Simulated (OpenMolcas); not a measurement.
# Os⁶⁺ among point charges: CASSCF and CASPT2 levels and susceptibility

How does a field of 6 point charges split the states of Os⁶⁺, and what χT follows?

Method: state-averaged CASSCF and CASPT2, spin-orbit coupling by RASSI with atomic mean-field integrals. Code: OpenMolcas 26.06.

## (1) Starting point

| Quantity | Value |
| --- | --- |
| Species | Os⁶⁺ (osmium, Z = 76, 70 electrons) |
| Basis | ANO-RCC-VDZP [7s6p4d2f1g], 68 functions |
| Scalar Hamiltonian | DKH2, point nucleus |
| Inactive shells | 1s 2s 2p 3s 3p 3d 4s 4p 4d 4f 5s 5p |
| Active space | 2 electrons in 5 orbitals (5d) |
| Some configurations of this space | 5d² |
| Orbitals | optimised for each spin and parity, averaged over all roots |

The outer shells:

5d2
```
5d [↑ ][↑ ][  ][  ][  ]
```

The ion sits among 6 point charges of -1.7 e arranged as a tetragonal octahedron (D4h), 1.97 Å from the ion, with the axial distance 1.694 Å.

Each step is its own input file, run in one work folder so that later steps find the files of earlier ones. Labels, J, g values, rates, χT and fits are worked out afterwards by a script from the matrices that RASSI stores. The input lists half of the charges; inversion (Group=XYZ) makes the rest.

## (2) GATEWAY and SEWARD: basis and integrals

Input file a.inp:

```
&GATEWAY
Coord
1

Os 0.0 0.0 0.0
Basis=ANO-RCC-VDZP
Group=XYZ
NoMove
AngMom=0.0 0.0 0.0
AMFI
XField
3 Angstrom 0
1.970000 0.000000 0.000000 -1.700000
0.000000 1.970000 0.000000 -1.700000
0.000000 0.000000 1.694200 -1.700000
&SEWARD
```

Command:

```bash
OMP_NUM_THREADS=1 MOLCAS_MEM=1689 MOLCAS_PROJECT=a pymolcas a.inp > a.log
```

Log:

```text
Basis set label: OS.ANO-RCC...7S6P4D2F1G.

      Electronic valence basis set:
      ------------------
      Associated Effective Charge  76.000000 au
      Associated Actual Charge     76.000000 au
      Nuclear Model: Point charge

      Shell  nPrim  nBasis  Cartesian Spherical Contaminant
         s      24       7        X
         p      21       6        X
         d      15       4                 X
         f      11       2                 X
         g       4       1                 X
                  Relativistic Douglas-Kroll-Hess integrals:
                    - DKH order of Hamiltonian: 2
                    - DKH order of Properties : 0
                  Atomic mean-field integrals
```

## (3) Reference wave functions, triplets of even parity, 10 roots

Input file a.inp:

```
&RASSCF
FileOrb=start.orb
Symmetry=1
Spin=3
nActEl=2 0 0
Inactive=15 19
Ras2=5 0
CIRoot=10 10 1
SDav=10
CIMx=300
Iter=120 100
PrWF=0.3
OrbListing=Nothing
MaxOrb=0
>>> COPY $Project.JobIph JOB001
```

Command:

```bash
OMP_NUM_THREADS=1 MOLCAS_MEM=1689 MOLCAS_PROJECT=a pymolcas a.inp > a.log
```

start.orb holds the contracted functions of the basis, ordered by shell, or the orbitals of the step before.

Log, cut to the lines that bear on the results:

```text
[...]
      Number of active orbitals                  5
[...]
      Spin quantum number                      1.0
[...]
      Active orbitals                            5   0
[...]
      Number of CSFs                            10
      Number of root(s) required                10
[...]
      Convergence after  8 iterations
[...]
      Natural orbitals and occupation numbers for root  1
      sym 1:   0.932469   0.932469  -0.000000   0.067531   0.067531
      Natural orbitals and occupation numbers for root  2
      sym 1:   0.932469   0.067531   0.067531   0.932469  -0.000000
      Natural orbitals and occupation numbers for root  3
      sym 1:   0.710984   0.710984  -0.000000   0.289016   0.289016
::    RASSCF root number  1 Total energy: -17247.06902190
::    RASSCF root number  2 Total energy: -17247.06902190
::    RASSCF root number  3 Total energy: -17247.05420070
[...]
::    RASSCF root number  7 Total energy: -17246.99845437
::    RASSCF root number  8 Total energy: -17246.97622339
::    RASSCF root number  9 Total energy: -17246.93818453
::    RASSCF root number 10 Total energy: -17246.93818453
```

## (4) CASSCF: singlets of even parity, 15 roots

Input file a.inp:

```
&RASSCF
FileOrb=start.orb
Symmetry=1
Spin=1
nActEl=2 0 0
Inactive=15 19
Ras2=5 0
CIRoot=15 15 1
SDav=15
CIMx=300
Iter=120 100
PrWF=0.3
OrbListing=Nothing
MaxOrb=0
>>> COPY $Project.JobIph JOB002
```

Log, cut to the lines that bear on the results:

```text
[...]
      Number of active orbitals                  5
[...]
      Spin quantum number                      0.0
[...]
      Active orbitals                            5   0
[...]
      Number of CSFs                            15
      Number of root(s) required                15
[...]
      Convergence after  7 iterations
[...]
      Natural orbitals and occupation numbers for root  1
      sym 1:   1.699389   0.134604   0.028045   0.134604   0.003358
      Natural orbitals and occupation numbers for root  2
      sym 1:   0.893669   0.893669  -0.000000   0.106331   0.106331
      Natural orbitals and occupation numbers for root  3
      sym 1:   0.893669   0.106331  -0.000000   0.893669   0.106331
::    RASSCF root number  1 Total energy: -17247.01948854
::    RASSCF root number  2 Total energy: -17247.00837599
::    RASSCF root number  3 Total energy: -17247.00837599
[...]
::    RASSCF root number 12 Total energy: -17246.90484980
::    RASSCF root number 13 Total energy: -17246.90134814
::    RASSCF root number 14 Total energy: -17246.90096195
::    RASSCF root number 15 Total energy: -17246.78219635
```

## (5) RASSI: spin-orbit coupling between the states

Input file a.inp:

```
&RASSI
NrOfJobIphs=2 10 15
1 2 3 4 5 6 7 8 9 10
1 2 3 4 5 6 7 8 9 10 11 12 13 14 15
IphNames
JOB001
JOB002
EJob
SpinOrbit
DIPRint=1.0
SOCoupling=1000.0
Subsets=2
Property=9
'ANGMOM' 1 'ANGMOM' 2 'ANGMOM' 3 'MLTPL  1' 1 'MLTPL  1' 2 'MLTPL  1' 3
'AMFI' 1 'AMFI' 2 'AMFI' 3
SOProperty=3
'ANGMOM' 1 'ANGMOM' 2 'ANGMOM' 3
```

Log, cut to the lines that bear on the results:

```text
SPIN-FREE ENERGIES:
  (Shifted by EMIN (a.u.) =     -17247.0690219042)
 SF State       Relative EMIN(au)   Rel lowest level(eV)    D:o, cm**(-1)      L_eff
     1             0.0000000000        0.0000000000              0.0000         2.9
     2             0.0000000000        0.0000000000              0.0000         2.9
     3             0.0148212067        0.4033055804           3252.8789         3.0
     4             0.0370042010        1.0069356064           8121.4834         2.9
     5             0.0370042010        1.0069356064           8121.4834         2.9
    11             0.0495333686        1.3478716249          10871.3178         3.1
     6             0.0571199082        1.5543118852          12536.3708         3.0
    12             0.0606459167        1.6502594634          13310.2402         2.6
    13             0.0606459167        1.6502594634          13310.2402         2.6
     7             0.0705675303        1.9202403241          15487.7827         1.0
[...]
Eigenvalues of complex Hamiltonian:
   -----------------------------------
  (Shifted by EMIN (a.u.) =     -17247.0690219042)
 SO State       Relative EMIN(au)   Rel lowest level(eV)    D:o, cm**(-1)     J-value
     1            -0.0456878880        0.0000000000              0.0000         1.2
     2            -0.0419667209        0.1012581165            816.7018         1.4
     3            -0.0417112061        0.1082110277            872.7808         1.9
     4            -0.0324662205        0.3597799012           2901.8206         1.9
     5            -0.0324662205        0.3597799015           2901.8206         1.9
     6             0.0054484927        1.3914918076          11223.1383         2.6
     7             0.0057261039        1.3990459929          11284.0669         1.8
     8             0.0057261039        1.3990459933          11284.0669         1.8
     9             0.0224212761        1.8533447735          14948.2337         2.8
    10             0.0224212761        1.8533447733          14948.2337         2.8
    11             0.0263848883        1.9612001540          15818.1460         2.4
[...]
```

Time for these steps: 5.3 s (1 thread, shared host).

Spin-free states, with their symmetry labels:

| state | degeneracy | E (cm-1) | free-ion L (%) |
| --- | --- | --- | --- |
| 3E | 2 | 0 | F (95) |
| 3A2 | 1 | 3253 | F (99) |
| 3E | 2 | 8121 | F (93) |
| 1A1 | 1 | 10871 | D (51) |
| 3B2 | 1 | 12536 | F (100) |
| 1E | 2 | 13310 | D (74) |
| 3A2 | 1 | 15488 | P (99) |
| 1B2 | 1 | 19016 | D (72) |
| 1B1 | 1 | 19394 | D (60) |
| 1A2 | 1 | 19603 | G (100) |
| 3B1 | 1 | 20367 | F (100) |
| 1E | 2 | 23135 | G (80) |
| 1A1 | 1 | 23757 | G (73) |
| 3E | 2 | 28715 | P (87) |
| 1B2 | 1 | 29232 | G (72) |
| 1E | 2 | 36032 | G (94) |
| 1B1 | 1 | 36800 | G (60) |
| 1A1 | 1 | 36885 | G (62) |
| 1A1 | 1 | 62951 | S (74) |

With spin-orbit coupling:

| E (cm-1) | Degeneracy | Label | 2S+1 | g |
| --- | --- | --- | --- | --- |
| 0.0 | 1 | B1 | 3 |  |
| 816.7 | 1 | B2 | 3 |  |
| 872.8 | 1 | A1 | 3 |  |
| 2902 | 2 | E | 3 | 0.00 0.00 1.44 |
| 11223 | 1 | A2 | 3 |  |
| 11284 | 2 | E | 3 | 0.00 0.00 4.39 |
| 14948 | 2 | E | 3 | 0.00 0.00 2.04 |
| 15818 | 1 | B2 | 3 |  |
| 16088 | 1 | A1 | 3 |  |
| 16863 | 1 | B1 | 3 |  |
| 18429 | 1 | A1 | 3 |  |
| 19680 | 1 | A2 | 3 |  |
| 20978 | 1 | A1 | 3 |  |
| 22509 | 2 | E | 3 | 0.00 0.00 2.76 |
| 23447 | 2 | E | 3 | 0.00 0.00 0.41 |
| 24562 | 1 | B1 | 3 |  |
| 27122 | 2 | E | 1 | 0.00 0.00 3.69 |
| 27305 | 1 | B1 | 1 |  |
| 27525 | 1 | A1 | 3 |  |
| 27532 | 1 | B2 | 1 |  |
| 30234 | 1 | B2 | 3 |  |
| 31849 | 2 | E | 3 | 0.00 0.00 0.41 |
| 32147 | 1 | A2 | 1 |  |
| 33276 | 1 | A1 | 1 |  |

Principal g values are given for doublets only; a zero marks a field direction without first-order Zeeman splitting.

Powder χT (cm³ K/mol): 0.00 at 2 K, 0.00 at 5 K, 0.00 at 10 K, 0.00 at 20 K, 0.01 at 50 K, 0.02 at 100 K, 0.04 at 150 K, 0.05 at 200 K, 0.06 at 250 K, 0.07 at 300 K.

Orbitals of the lowest block (energies include the constant potential of the surroundings):

| shell | space | energy (hartree) | mean occupation | ⟨r²⟩ (bohr²) |
| --- | --- | --- | --- | --- |
| 1s | inactive | -2723.8391 | 2.000 | 0.000402 |
| 2s | inactive | -480.1257 | 2.000 | 0.00656 |
| 2p | inactive | -419.9522 | 6.000 | 0.00546 |
| 3s | inactive | -114.1619 | 2.000 | 0.0428 |
| 3p | inactive | -96.0643 | 6.000 | 0.0435 |
| 3d | inactive | -74.9111 | 10.000 | 0.0364 |
| 4s | inactive | -25.4005 | 2.000 | 0.211 |
| 4p | inactive | -19.3253 | 6.000 | 0.239 |
| 4d | inactive | -11.4463 | 10.000 | 0.277 |
| 4f | inactive | -2.6810 | 14.000 | 0.365 |
| 5s | inactive | -3.9459 | 2.000 | 1.14 |
| 5p | inactive | -2.1974 | 6.000 | 1.44 |
| 5d | RAS2 |  | 2.000 | 2.37 |

## (6) CASPT2: IPEA 0.25, imaginary shift 0.1 (closed shells correlated: 5s 5p)

Input file a.inp:

```
>>> COPY JOB001 $Project.JobIph
&CASPT2
Multistate=10 1 2 3 4 5 6 7 8 9 10
NoMult
Frozen=14 16
IPEA=0.25
Imaginary=0.1
MaxIter=60
WThr=0.0 0.3 0.05
PrWF=0.5
NoMix
>>> COPY JOB002 $Project.JobIph
&CASPT2
Multistate=15 1 2 3 4 5 6 7 8 9 10 11 12 13 14 15
NoMult
Frozen=14 16
IPEA=0.25
Imaginary=0.1
MaxIter=60
WThr=0.0 0.3 0.05
PrWF=0.5
NoMix
```

Log:

```text
Orbital specifications:
      -----------------------

      Symmetry species                           1   2
                                                ag  au
      Frozen orbitals                           14  16
      Inactive orbitals                          1   3
      Active orbitals                            5   0
      Secondary orbitals                        16  13
      Deleted orbitals                           0   0
      Number of basis functions                 36  32
Type of calculation                        SS-CASPT2
      Fock operator                              state-specific
      IPEA shift                                 0.25
      Real shift                                 0.00
      Imaginary shift                            0.10
      The input orbitals will be transformed to quasi-canonical
Reference energy:      -17247.0690219042
      E2 (Non-variational):      -0.1544030306
      Shift correction:          -0.0000443913
      E2 (Variational):          -0.1544474219
      Total energy:          -17247.2234693262
      Residual norm:              0.0000001512
      Reference weight:           0.97550
      Contributions to the CASPT2 correlation energy
      Active & Virtual Only:         -0.0026521363
      One Inactive Excited:          -0.0552554020
      Two Inactive Excited:          -0.0964954922
Reference energy:      -17247.0690219042
      E2 (Non-variational):      -0.1544030336
      Shift correction:          -0.0000443913
      E2 (Variational):          -0.1544474249
      Total energy:          -17247.2234693291
      Residual norm:              0.0000001512
      Reference weight:           0.97550
      Contributions to the CASPT2 correlation energy
      Active & Virtual Only:         -0.0026521365
      One Inactive Excited:          -0.0552554048
      Two Inactive Excited:          -0.0964954923
::    CASPT2 Root  1     Total energy: -17247.22346933
::    CASPT2 Root  2     Total energy: -17247.22346933
::    CASPT2 Root  3     Total energy: -17247.20900829
::    CASPT2 Root  4     Total energy: -17247.18611062
::    CASPT2 Root  5     Total energy: -17247.18611062
::    CASPT2 Root  6     Total energy: -17247.16529388
::    CASPT2 Root  7     Total energy: -17247.15971038
::    CASPT2 Root  8     Total energy: -17247.12939844
::    CASPT2 Root  9     Total energy: -17247.09862603
::    CASPT2 Root 10     Total energy: -17247.09862606
Orbital specifications:
      -----------------------

      Symmetry species                           1   2
                                                ag  au
      Frozen orbitals                           14  16
      Inactive orbitals                          1   3
      Active orbitals                            5   0
      Secondary orbitals                        16  13
      Deleted orbitals                           0   0
      Number of basis functions                 36  32
Type of calculation                        SS-CASPT2
      Fock operator                              state-specific
      IPEA shift                                 0.25
      Real shift                                 0.00
      Imaginary shift                            0.10
      The input orbitals will be transformed to quasi-canonical
Reference energy:      -17247.0194885357
      E2 (Non-variational):      -0.1578585545
      Shift correction:          -0.0000470037
      E2 (Variational):          -0.1579055582
      Total energy:          -17247.1773940938
      Residual norm:              0.0000001946
      Reference weight:           0.97486
      Contributions to the CASPT2 correlation energy
      Active & Virtual Only:         -0.0055258475
      One Inactive Excited:          -0.0537719220
      Two Inactive Excited:          -0.0985607849
Reference energy:      -17247.0083759875
      E2 (Non-variational):      -0.1610745086
      Shift correction:          -0.0000608122
      E2 (Variational):          -0.1611353208
      Total energy:          -17247.1695113084
      Residual norm:              0.0000004590
      Reference weight:           0.97309
      Contributions to the CASPT2 correlation energy
      Active & Virtual Only:         -0.0067079024
      One Inactive Excited:          -0.0546889866
      Two Inactive Excited:          -0.0996776196
::    CASPT2 Root  1     Total energy: -17247.17739409
::    CASPT2 Root  2     Total energy: -17247.16951131
::    CASPT2 Root  3     Total energy: -17247.16951132
::    CASPT2 Root  4     Total energy: -17247.14377172
::    CASPT2 Root  5     Total energy: -17247.14109372
::    CASPT2 Root  6     Total energy: -17247.13828147
::    CASPT2 Root  7     Total energy: -17247.12366150
::    CASPT2 Root  8     Total energy: -17247.12366151
::    CASPT2 Root  9     Total energy: -17247.12012034
::    CASPT2 Root 10     Total energy: -17247.09611214
::    CASPT2 Root 11     Total energy: -17247.06446661
::    CASPT2 Root 12     Total energy: -17247.06446662
::    CASPT2 Root 13     Total energy: -17247.06120758
::    CASPT2 Root 14     Total energy: -17247.06514135
::    CASPT2 Root 15     Total energy: -17246.95057738
```

Time for this run: 2.7 s (1 thread, shared host).

SS-CASPT2: lowest energy less the reference's lowest, -0.1544 hartree; reference weights 0.972 to 0.976.

Spin-free states, with their symmetry labels:

| state | degeneracy | E (cm-1) | free-ion L (%) |
| --- | --- | --- | --- |
| 3E | 2 | 0 | F (95) |
| 3A2 | 1 | 3174 | F (99) |
| 3E | 2 | 8199 | F (93) |
| 1A1 | 1 | 10112 | D (51) |
| 1E | 2 | 11842 | D (74) |
| 3B2 | 1 | 12768 | F (100) |
| 3A2 | 1 | 13993 | P (99) |
| 1B2 | 1 | 17492 | D (72) |
| 1B1 | 1 | 18079 | D (60) |
| 1A2 | 1 | 18697 | G (100) |
| 3B1 | 1 | 20646 | F (100) |
| 1E | 2 | 21905 | G (80) |
| 1A1 | 1 | 22682 | G (73) |
| 3E | 2 | 27400 | P (87) |
| 1B2 | 1 | 27952 | G (72) |
| 1A1 | 1 | 34749 | G (62) |
| 1E | 2 | 34897 | G (94) |
| 1B1 | 1 | 35612 | G (60) |
| 1A1 | 1 | 59893 | S (74) |

With spin-orbit coupling:

```tsv
E (cm-1)	Degeneracy	Label	2S+1	g
0	1	B1	3	
780	1	A1	3	
780	1	B2	3	
2770	2	E	3	0.00 0.00 1.48
11280	1	A2	3	
11300	2	E	3	0.00 0.00 4.48
14700	2	E	3	0.00 0.00 2.22
15800	1	A1	3	
15890	1	B2	3	
17020	1	B1	3	
17750	1	A1	3	
19620	1	A2	3	
20240	1	A1	3	
21470	2	E	3	0.00 0.00 2.80
23530	2	E	3	0.00 0.00 0.58
24530	1	B1	3	
26240	1	B1	1	
26250	2	E	1	0.00 0.00 3.29
26320	1	B2	1	
27000	1	A1	3	
29970	1	B2	3	
31020	2	E	3	0.00 0.00 0.26
31480	1	A2	1	
32290	1	A1	1
```

Powder χT (cm³ K/mol): 0.00 at 2 K, 0.00 at 5 K, 0.00 at 10 K, 0.01 at 20 K, 0.01 at 50 K, 0.03 at 100 K, 0.04 at 150 K, 0.05 at 200 K, 0.06 at 250 K, 0.08 at 300 K.

## (7) The methods side by side

A. CASSCF
B. SS-CASPT2, IPEA 0.25, imaginary shift 0.1 (closed shells correlated: 5s 5p)

| method | ground state | first state of that spin (cm-1) | first gap with spin-orbit (cm-1) | χT at 300 K |
| --- | --- | --- | --- | --- |
| A | 3E | 3A2 3253 | 816.7 | 0.07 |
| B | 3E | 3A2 3174 | 775.2 | 0.08 |

## (8) What came out

| quantity | value |
| --- | --- |
| method | SS-CASPT2, IPEA 0.25, imaginary shift 0.1 (closed shells correlated: 5s 5p) |
| spin-free ground state | 3E, 2-fold in its orbital part |
| first state of the same spin within the active space | 3A2 at 3170 cm⁻¹ |
| lowest level | 1-fold B1 |
| next level | 775.2 cm⁻¹ |
| χT at 300 K | 0.08 cm³ K/mol |
| effective moment at 300 K | 0.78 μB |

Cost by method:

| method | time of its own steps | time with the reference |
| --- | --- | --- |
| A. CASSCF | 5.3 s | 5.3 s |
| B. SS-CASPT2, IPEA 0.25, imaginary shift 0.1, +5s 5p | 2.7 s | 8 s |

Times are of one thread on a shared host.

In words: The spin-free ground state (3E) comes to 95 % from free-ion F terms and keeps the highest spin of the shell. χT at 300 K is 0.08, against 1.00 cm³ K/mol for the spin alone, so spin-orbit coupling lowers it. The field of point charges can differ much from that of real complexes. Point charges carry no covalency, so the field is a model and not that of real ligands.

Cost: of two timed runs behind this, the shorter took 2.7 s of wall time and the longer 5.3 s, on one thread (processor not recorded).
